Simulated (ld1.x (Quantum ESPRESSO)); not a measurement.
# Eu: a PAW potential and its near relatives

Aim: generate and test one potential in full, then change a few of its settings and see what happens to hardness, ghosts and transferability.

The numbers are computed with ld1.x (Quantum ESPRESSO) 7.5 (PBE, scalar-relativistic, spin-unpolarised reference atom).

**1. Starting point**

The settings as typed:

| Item | Value |
| --- | --- |
| element | europium (Eu, Z = 63) |
| type | PAW |
| frozen core | [Kr] 4d10 |
| valence charge | 17 |
| reference configuration | 4f7 5s2 5p6 5d0 6s1 6p0 (charge +1) |
| partial waves | 5s (bound): rcut 1.75, rcutus 2.00 bohr; 6s (bound): rcut 1.75, rcutus 2.00 bohr; 5p (bound): rcut 2.15, rcutus 2.50 bohr; 6p (bound, empty): rcut 2.15, rcutus 2.50 bohr; 5d (bound, empty): rcut 3.55, rcutus 3.90 bohr; 5d channel at 0.3 Ry: rcut 3.55, rcutus 3.90 bohr; 4f (bound): rcut 0.90, rcutus 1.20 bohr; 4f channel at 0.15 Ry: rcut 0.90, rcutus 1.20 bohr |
| local potential | all-electron potential smoothed inside 2.35 bohr (lloc = -1) |
| core correction | a·sin(br)/r model core, default radius (core density twice the valence density) |
| augmentation charge | GAUSS, radius 0.75 bohr |

An earlier all-electron run gives the scale for the radii.

All-electron outer shells of the reference configuration (PBE, scalar-relativistic, ld1.x):

```csv
shell,level (eV),outermost node (bohr),outermost maximum (bohr)
4p,-264.49,0.30,0.55
4d,-141.00,0.27,0.57
5s,-50.91,0.67,1.23
5p,-30.01,0.72,1.41
4f,-8.90,–,0.60
6s,-8.53,1.66,3.38
5d,-7.13,0.82,2.08
6p,-5.34,1.99,4.35
```

**2. The first potential**

The input, Eu.in:

```
 &input
   title='Eu', zed=63., rel=1, dft='PBE', iswitch=3,
   config='[Xe] 4f7 5d0 6s1 6p0',
   nld=4, rlderiv=4.25, eminld=-6.0, emaxld=5.0, deld=0.02
 /
 &inputp
   pseudotype=3, lpaw=.true., tm=.true., lloc=-1, rcloc=2.35,
   nlcc=.true.,
   which_augfun='GAUSS', rmatch_augfun=0.75,
   file_pseudopw='Eu.UPF', file_wfcaegen='ae.wfc', file_wfcncgen='nc.wfc', file_beta='beta', file_chi='chi', file_wfcusgen='us.wfc'
 /
8
5S  1  0   2.00   0.00  1.75  2.00  0.0
6S  2  0   1.00   0.00  1.75  2.00  0.0
5P  2  1   6.00   0.00  2.15  2.50  0.0
6P  3  1   0.00   0.00  2.15  2.50  0.0
5D  3  2   0.00   0.00  3.55  3.90  0.0
5D  3  2   0.00   0.30  3.55  3.90  0.0
4F  4  3   7.00   0.00  0.90  1.20  0.0
4F  4  3   0.00   0.15  0.90  1.20  0.0
 &test
   configts(1)='4f7 5s2 5p6 5d0 6s1 6p0'
 /
```

The run is started by

```console
$ ld1.x < Eu.in > Eu.out
```

Output in Eu.out (without the banner and most projector matrices):

```text
     Program LD1 v.7.5
     --------------------------- All-electron run ----------------------------

     Eu
     scalar relativistic calculation

     atomic number is 63.00
     dft =PBE   lsd =0 sic =0 latt =0  beta=0.20 tr2=1.0E-14
     Exchange-correlation= PBE
                           (   1   4   3   4   0   0   0)
     mesh =1261 r(mesh) = 100.16965 a.u. xmin = -7.00 dx = 0.01250
     1 Ry =  13.60569312 eV, c = 137.03599908

     n l     nl                  e(Ry)          e(Ha)          e(eV)
     1 0     1S 1( 2.00)     -3555.6934     -1777.8467    -48377.6732
     2 0     2S 1( 2.00)      -584.2660      -292.1330     -7949.3441
     2 1     2P 1( 6.00)      -520.5740      -260.2870     -7082.7695
     3 0     3S 1( 2.00)      -128.9220       -64.4610     -1754.0727
     3 1     3P 1( 6.00)      -109.1039       -54.5519     -1484.4342
     4 0     4S 1( 2.00)       -25.9568       -12.9784      -353.1596
     4 1     4P 1( 6.00)       -19.4394        -9.7197      -264.4862
     3 2     3D 1(10.00)       -82.6242       -41.3121     -1124.1597
     5 0     5S 1( 2.00)        -3.7420        -1.8710       -50.9127
     5 1     5P 1( 6.00)        -2.2054        -1.1027       -30.0056
     4 2     4D 1(10.00)       -10.3633        -5.1816      -140.9997
     4 3     4F 1( 7.00)        -0.6542        -0.3271        -8.9007
     5 2     5D 1( 0.00)        -0.5238        -0.2619        -7.1273
     6 0     6S 1( 1.00)        -0.6267        -0.3133        -8.5266
     6 1     6P 1( 0.00)        -0.3924        -0.1962        -5.3393

     final scf error:  6.5E-15 reached in  32 iterations

     Etot =  -21687.692061 Ry,  -10843.846031 Ha, -295076.082731 eV

     Ekin =   23236.700710 Ry,   11618.350355 Ha,  316151.419050 eV
     Encl =  -52836.645580 Ry,  -26418.322790 Ha, -718879.185414 eV
     Eh   =    8395.978419 Ry,    4197.989210 Ha,  114233.105839 eV
     Exc  =    -483.725610 Ry,    -241.862805 Ha,   -6581.422206 eV

     normalization and overlap integrals

     s(1S/1S) =  1.000000  <r> =   0.0223  <r2> =    0.0007  r(max) =   0.0142
     s(2S/2S) =  1.000000  <r> =   0.0951  <r2> =    0.0107  r(max) =   0.0806
     s(2P/2P) =  1.000000  <r> =   0.0839  <r2> =    0.0086  r(max) =   0.0652
     s(3S/3S) =  1.000000  <r> =   0.2495  <r2> =    0.0711  r(max) =   0.2275
     s(3P/3P) =  1.000000  <r> =   0.2480  <r2> =    0.0713  r(max) =   0.2247
     s(4S/4S) =  1.000000  <r> =   0.5660  <r2> =    0.3616  r(max) =   0.5256
     s(4P/4P) =  1.000000  <r> =   0.5994  <r2> =    0.4087  r(max) =   0.5526
     s(3D/3D) =  1.000000  <r> =   0.2259  <r2> =    0.0600  r(max) =   0.1839
     s(5S/5S) =  1.000000  <r> =   1.3805  <r2> =    2.1454  r(max) =   1.2298
     s(5P/5P) =  1.000000  <r> =   1.6258  <r2> =    3.0065  r(max) =   1.4111
     s(4D/4D) =  1.000000  <r> =   0.6542  <r2> =    0.4968  r(max) =   0.5737
     s(4F/4F) =  1.000000  <r> =   0.9673  <r2> =    1.2921  r(max) =   0.5956
     s(5D/5D) =  1.000000  <r> =   2.8172  <r2> =    9.5393  r(max) =   2.0790
     s(6S/6S) =  1.000000  <r> =   3.8593  <r2> =   16.7496  r(max) =   3.3850
     s(6P/6P) =  1.000000  <r> =   4.9524  <r2> =   27.5811  r(max) =   4.3465

     ------------------------ End of All-electron run ------------------------

     --------------------- Generating PAW atomic setup --------------------

      Generating local potential from pseudized AE potential:
      Matching radius rcloc =   2.3500

      Local pseudo, rcloc= 2.356 Estimated cut-off energy=     4.34 Ry

      Computing core charge for nlcc:

       r > 0.87 : true rho core
       r < 0.87 : rho core = a sin(br)/r    a=  34.84  b=   3.07

      Integrated core pseudo-charge :  13.00
      Wfc-us  5S rcutus= 1.978  Estimated cut-off energy=    13.66 Ry
      Wfc-us  6S rcutus= 1.978  Estimated cut-off energy=    26.43 Ry
      Wfc-us  5P rcutus= 2.477  Estimated cut-off energy=    13.82 Ry
      Wfc-us  6P rcutus= 2.477  Estimated cut-off energy=    25.41 Ry
      Wfc-us  5D rcutus= 3.884  Estimated cut-off energy=     7.77 Ry
      Wfc-us  5D rcutus= 3.884  Estimated cut-off energy=    14.41 Ry
      Wfc-us  4F rcutus= 1.199  Estimated cut-off energy=   109.38 Ry
      Wfc-us  4F rcutus= 1.199  Estimated cut-off energy=   116.42 Ry

     Required augmentation: GAUSS   radius:    0.750000
     Message from routine us2paw:
     GAUSS augmentation functions are ususally harder than BESSEL; use BESSEL instead unless you have discontinuity in local potential

     Estimated PAW energy = -641.541545 Ryd

     The PAW screened D coefficients
     4.51291     1.68460     0.00000     0.00000     0.00000     0.00000
     0.00000     0.00000
     1.68460     0.60448     0.00000     0.00000     0.00000     0.00000
     0.00000     0.00000
     0.00000     0.00000    -0.10895     0.38793     0.00000     0.00000
     0.00000     0.00000
     0.00000     0.00000     0.38793     0.13168     0.00000     0.00000
     0.00000     0.00000
     0.00000     0.00000     0.00000     0.00000    -0.23783     0.17954
     0.00000     0.00000
     0.00000     0.00000     0.00000     0.00000     0.17954    -0.17063
     0.00000     0.00000
     0.00000     0.00000     0.00000     0.00000     0.00000     0.00000
    -6.27804    -3.42864
     0.00000     0.00000     0.00000     0.00000     0.00000     0.00000
    -3.42864    -1.89234

     The PAW descreened D coefficients (US)
    -4.92500    -1.83615     0.00000     0.00000     0.00000     0.00000
     0.00000     0.00000
    -1.83615    -0.75623     0.00000     0.00000     0.00000     0.00000
     0.00000     0.00000
     0.00000     0.00000     0.63425    -1.61311     0.00000     0.00000
     0.00000     0.00000
     0.00000     0.00000    -1.61311    -1.50663     0.00000     0.00000
     0.00000     0.00000
     0.00000     0.00000     0.00000     0.00000     5.73714    -2.56599
     0.00000     0.00000
     0.00000     0.00000     0.00000     0.00000    -2.56599   -11.36205
     0.00000     0.00000
     0.00000     0.00000     0.00000     0.00000     0.00000     0.00000
    -1.87151    -0.70110
     0.00000     0.00000     0.00000     0.00000     0.00000     0.00000
    -0.70110    -0.20366

     ------------------- End of pseudopotential generation -------------------

     [... the all-electron block is printed once more ...]


     Computing logarithmic derivative in   4.26582
     Computing logarithmic derivative in   4.26582
     Computing the partial wave expansion
     R is outside the sphere for l=    0 j= 0.00
     R is outside the sphere for l=    0 j= 0.00
     R is outside the sphere for l=    1 j= 0.00
     R is outside the sphere for l=    1 j= 0.00
     R is outside the sphere for l=    2 j= 0.00
     R is outside the sphere for l=    2 j= 0.00
     R is outside the sphere for l=    3 j= 0.00
     R is outside the sphere for l=    3 j= 0.00

     ---------------------- Testing the pseudopotential ----------------------

     Eu
     scalar relativistic calculation

     atomic number is 63.00   valence charge is 17.00
     dft = SLA  PW   PBX  PBC   lsd =0 sic =0 latt =0  beta=0.20 tr2=1.0E-14
     mesh =1261 r(mesh) = 100.16965 xmin = -7.00 dx = 0.01250

     n l     nl             e AE (Ry)        e PS (Ry)    De AE-PS (Ry)
     4 3     4F   1( 7.00)       -0.65419       -0.65413       -0.00006
     1 0     5S   1( 2.00)       -3.74202       -3.74200       -0.00002
     2 1     5P   1( 6.00)       -2.20537       -2.20534       -0.00003
     3 2     5D   1( 0.00)       -0.52385       -0.52379       -0.00006
     2 0     6S   1( 1.00)       -0.62670       -0.62669       -0.00000
     3 1     6P   1( 0.00)       -0.39243       -0.39243       -0.00000

     eps = 4.6E-15  iter = 11

     Etot =  -21687.692061 Ry,  -10843.846031 Ha, -295076.082731 eV
     Etotps =  -641.541545 Ry,    -320.770772 Ha,   -8728.617381 eV

     Ekin =     369.272218 Ry,     184.636109 Ha,    5024.204475 eV
     Encl =    -696.861903 Ry,    -348.430951 Ha,   -9481.289199 eV
     Ehrt =     169.773878 Ry,      84.886939 Ha,    2309.891281 eV
     Ecxc =    -483.725737 Ry,    -241.862869 Ha,   -6581.423938 eV
     (Ecc =     -31.120479 Ry,     -15.560239 Ha,    -423.415682 eV)

     ---------------------- End of pseudopotential test ----------------------
```

Wall time 1.8 s (1 thread, shared host). This counts the later configuration tests of the new file too.

All-electron and pseudo partial waves u(r) = r·R(r), from the program's wave files:

```csv
r (bohr),6s AE,6s PS,4f AE,4f PS
0.195,-0.1169,-0.1833,0.3284,0.0127
0.390,0.1539,-0.3334,0.8682,0.1537
0.585,0.0808,-0.4256,1.0276,0.4837
0.780,-0.1422,-0.4496,0.9596,0.7772
0.975,-0.2687,-0.4095,0.8272,0.8137
1.170,-0.2713,-0.3201,0.6943,0.6943
1.365,-0.1898,-0.2000,0.5780,0.5780
1.560,-0.0667,-0.0664,0.4804,0.4804
1.755,0.0677,0.0682,0.3999,0.3999
1.950,0.1951,0.1951,0.3340,0.3340
2.145,0.3064,0.3064,0.2800,0.2800
2.340,0.3978,0.3978,0.2359,0.2359
2.535,0.4692,0.4692,0.1996,0.1996
2.730,0.5215,0.5215,0.1696,0.1696
2.925,0.5570,0.5570,0.1448,0.1448
3.120,0.5779,0.5779,0.1240,0.1240
3.315,0.5866,0.5866,0.1065,0.1065
3.510,0.5852,0.5852,0.0918,0.0918
3.705,0.5755,0.5755,0.0793,0.0793
3.900,0.5593,0.5593,0.0686,0.0686
4.095,0.5381,0.5381,0.0595,0.0595
4.290,0.5131,0.5131,0.0516,0.0516
4.485,0.4855,0.4855,0.0448,0.0448
4.680,0.4564,0.4564,0.0389,0.0389
4.875,0.4265,0.4265,0.0338,0.0338
5.070,0.3965,0.3965,0.0294,0.0294
```

**3. Configuration tests**

The input, Eu.test.in:

```
 &input
   title='Eu', zed=63., rel=1, dft='PBE', iswitch=2,
   config='[Xe] 4f7 5d0 6s1 6p0'
 /
 &test
   file_pseudo='Eu.UPF', nconf=8,
   configts(1)='4f7 5s2 5p6 5d0 6s1 6p0',
   configts(2)='4f7 5s2 5p6 5d0 6s2 6p0',
   configts(3)='4f7 5s2 5p6 5d0 6s0 6p0',
   configts(4)='4f6 5s2 5p6 5d0 6s0 6p0',
   configts(5)='4f8 5s2 5p6 5d0 6s0 6p0',
   configts(6)='4f7 5s2 5p6 5d1 6s1 6p0',
   configts(7)='4f6 5s2 5p6 5d1 6s1 6p0',
   configts(8)='4f6 5s2 5p6 5d1 6s2 6p0'
 /
```

The run is started by

```console
$ ld1.x < Eu.test.in > Eu.test.out
```

Eu.test.out, the pseudopotential blocks:

```text
     ---------------------- Testing the pseudopotential ----------------------

     Eu
     scalar relativistic calculation

     atomic number is 63.00   valence charge is 17.00
     dft =SLA  PW   PBX  PBC   lsd =0 sic =0 latt =0  beta=0.20 tr2=1.0E-14
     mesh =1261 r(mesh) = 100.16965 xmin = -7.00 dx = 0.01250

     n l     nl             e AE (Ry)        e PS (Ry)    De AE-PS (Ry)
     4 3     4F   1( 7.00)       -0.65419       -0.65413       -0.00006
     1 0     5S   1( 2.00)       -3.74202       -3.74200       -0.00002
     2 1     5P   1( 6.00)       -2.20537       -2.20534       -0.00003
     3 2     5D   1( 0.00)       -0.52385       -0.52379       -0.00006
     2 0     6S   1( 1.00)       -0.62670       -0.62669       -0.00000
     3 1     6P   1( 0.00)       -0.39243       -0.39243       -0.00000

     eps = 9.1E-15  iter = 11

     Etot =  -21687.692061 Ry,  -10843.846031 Ha, -295076.082731 eV
     Etotps =  -641.541545 Ry,    -320.770772 Ha,   -8728.617381 eV

     Ekin =     369.272218 Ry,     184.636109 Ha,    5024.204476 eV
     Encl =    -696.861903 Ry,    -348.430951 Ha,   -9481.289200 eV
     Ehrt =     169.773878 Ry,      84.886939 Ha,    2309.891281 eV
     Ecxc =    -483.725737 Ry,    -241.862869 Ha,   -6581.423938 eV
     (Ecc =     -31.120479 Ry,     -15.560239 Ha,    -423.415682 eV)

     ---------------------- End of pseudopotential test ----------------------
```

7 tests gave no usable energy difference (4f7 5s2 5p6 5d0 6s2 6p0; 4f7 5s2 5p6 5d0 6s0 6p0; 4f6 5s2 5p6 5d0 6s0 6p0; 4f8 5s2 5p6 5d0 6s0 6p0; others); the test run stopped with "negative rho".

**4. Does it scatter like the atom?**

Taken from the files of the generation run. The phase is arctan(r·u′/u) with u = r·R, unwrapped, with energies in Ry. A pole is an energy at which the radial function vanishes at the test radius. The pseudo phase is shifted by a multiple of π to meet the all-electron one at the reference energy. Levels narrower than the energy grid can be missing from the poles. Left out: s, p, d, where the overlap operator is not positive , so their phases aren't trusted. The last column is the largest difference on the grid between −1 and +1 Ry.

| channel | radius (bohr) | reference (Ry) | poles AE | poles PS | window around the reference with phases within 0.05 rad (Ry) | largest difference near zero (rad) |
| --- | --- | --- | --- | --- | --- | --- |
| f | 4.27 | -0.65 | 1.23, 3.88 | 1.23, 3.92 | below 2.4 | 0.000 |

Phases (rad) along the scan:

```
E (Ry)    f AE    f PS
 -6.00   1.475   1.475
 -5.48   1.470   1.470
 -4.96   1.465   1.465
 -4.44   1.459   1.459
 -3.92   1.452   1.452
 -3.40   1.443   1.443
 -2.88   1.432   1.432
 -2.36   1.417   1.417
 -1.84   1.397   1.397
 -1.32   1.365   1.365
 -0.80   1.300   1.300
 -0.28   1.195   1.195
  0.24   0.444   0.444
  0.76  -1.335  -1.335
  1.28  -1.586  -1.586
  1.80  -1.750  -1.749
  2.32  -2.596  -2.562
  2.84  -4.470  -4.463
  3.36  -4.641  -4.637
  3.88  -4.712  -4.708
  4.40  -4.770  -4.763
  4.92  -4.854  -4.836
```

**5. Plane-wave convergence, by spherical Bessel functions**

A separate test, outside the generator: the pseudo-atom's Hamiltonian at the reference potential is diagonalised in spherical Bessel functions j_l(qr) that vanish at 20 bohr, with q² up to the cutoff.

No cutoffs are read. The overlap operator is not positive in s, p, d (lowest eigenvalue -351.180), so the test is not defined there. The ghost test is not conclusive.

(Part 1 of 2 ends here.)
